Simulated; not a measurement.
# Ca2Os2O7: the cost of one run

Program: an electronic-structure code. Level of theory: DFT PBE+U (U_eff = 2 eV on Os 5d), scalar-relativistic, plane waves, PAW. These are calculated values, not measurements.

### 1 Starting point

The structure is orthorhombic, space group Imma (No. 74). The conventional cell has a = 7.208 Å, b = 10.114 Å, c = 7.378 Å, α = 90.00°, β = 90.00°, γ = 90.00°. Ca (site symmetry 2/m) is surrounded by 6 O at 2.23 to 2.47 Å. Around Ca (site symmetry 2/m) lie 8 O at 2.39 to 2.70 Å. Os (site symmetry 2/m) has 6 O at 1.92 to 1.95 Å as nearest neighbours. Around Os (site symmetry 2/m) lie 6 O at 1.94 to 1.95 Å. O (site symmetry mm2) has 2 Os at 1.92 Å as nearest neighbours. Around O (site symmetry m) lie 1 Os at 1.94 Å and 3 Ca at 2.23 to 2.39 Å. O (site symmetry 1) is surrounded by 2 Os at 1.95 Å and 2 Ca at 2.47 to 2.70 Å.

Structure file:

```
CELL_PARAMETERS angstrom
-3.60380 5.05675 3.68875
3.60380 -5.05675 3.68875
3.60380 5.05675 -3.68875
ATOMIC_POSITIONS crystal
Ca 0.00000 0.00000 0.00000
Ca 0.50000 0.00000 0.50000
Ca 0.00000 0.00000 0.50000
Ca 0.00000 0.50000 0.00000
Os 0.50000 0.50000 0.50000
Os 0.50000 0.00000 0.00000
Os 0.50000 0.50000 0.00000
Os 0.00000 0.50000 0.50000
O 0.41150 0.16150 0.25000
O 0.58850 0.83850 0.75000
O 0.13170 0.72800 0.40370
O 0.82430 0.72800 0.09630
O 0.86830 0.27200 0.59630
O 0.17570 0.27200 0.90370
O 0.81870 0.64110 0.58900
O 0.55210 0.22970 0.91100
O 0.18130 0.77030 0.82240
O 0.44790 0.35890 0.67760
O 0.18130 0.35890 0.41100
O 0.44790 0.77030 0.08900
O 0.81870 0.22970 0.17760
O 0.55210 0.64110 0.32240
```

The moments start at Os 3.00 μB.

### 2 First run, at the start cell

input.yaml reads:

```yaml
crystal:
  lattice:
    - [-3.6038, 5.05675, 3.68875]
    - [3.6038, -5.05675, 3.68875]
    - [3.6038, 5.05675, -3.68875]
  atoms:
    - { symbol: Ca, position: [0.0, 0.0, 0.0] }
    - { symbol: Ca, position: [0.5, 0.0, 0.5] }
    - { symbol: Ca, position: [0.0, 0.0, 0.5] }
    - { symbol: Ca, position: [0.0, 0.5, 0.0] }
    - { symbol: Os, position: [0.5, 0.5, 0.5], spin: 3.0 }
    - { symbol: Os, position: [0.5, 0.0, 0.0], spin: 3.0 }
    - { symbol: Os, position: [0.5, 0.5, 0.0], spin: 3.0 }
    - { symbol: Os, position: [0.0, 0.5, 0.5], spin: 3.0 }
    - { symbol: O, position: [0.4115, 0.1615, 0.25] }
    - { symbol: O, position: [0.5885, 0.8385, 0.75] }
    - { symbol: O, position: [0.1317, 0.728, 0.4037] }
    - { symbol: O, position: [0.8243, 0.728, 0.0963] }
    - { symbol: O, position: [0.8683, 0.272, 0.5963] }
    - { symbol: O, position: [0.1757, 0.272, 0.9037] }
    - { symbol: O, position: [0.8187, 0.6411, 0.589] }
    - { symbol: O, position: [0.5521, 0.2297, 0.911] }
    - { symbol: O, position: [0.1813, 0.7703, 0.8224] }
    - { symbol: O, position: [0.4479, 0.3589, 0.6776] }
    - { symbol: O, position: [0.1813, 0.3589, 0.411] }
    - { symbol: O, position: [0.4479, 0.7703, 0.089] }
    - { symbol: O, position: [0.8187, 0.2297, 0.1776] }
    - { symbol: O, position: [0.5521, 0.6411, 0.3224] }
basis:
  ecutwfc: 420
  ecutrho_ratio: 4
kpoints:
  mp_grid: { grid: [3, 3, 3] }
hamiltonian:
  xc: pbe
  hubbard: { sites: [{ species: Os, l: d, u_eff: 2.0 }] }
scf:
  occupations: { method: gaussian, width: 0.05 }
output:
  forces: true
  stress: true
  eigenvalues: true
  populations: true
  hubbard: { sites: [{ species: Os, l: d }] }
magnetization:
  spin_polarized: true
```

Started as:

```bash
$ dft run input.yaml --threads 8 --pin off --max-ram 22528MiB --backend cpu --events-out ev --progress --plain --runs-dir out
```

What time and memory should one allow on 8 threads of Arm Neoverse N1, shared host?

About 4.2 min, with a peak of 2.7 GiB.
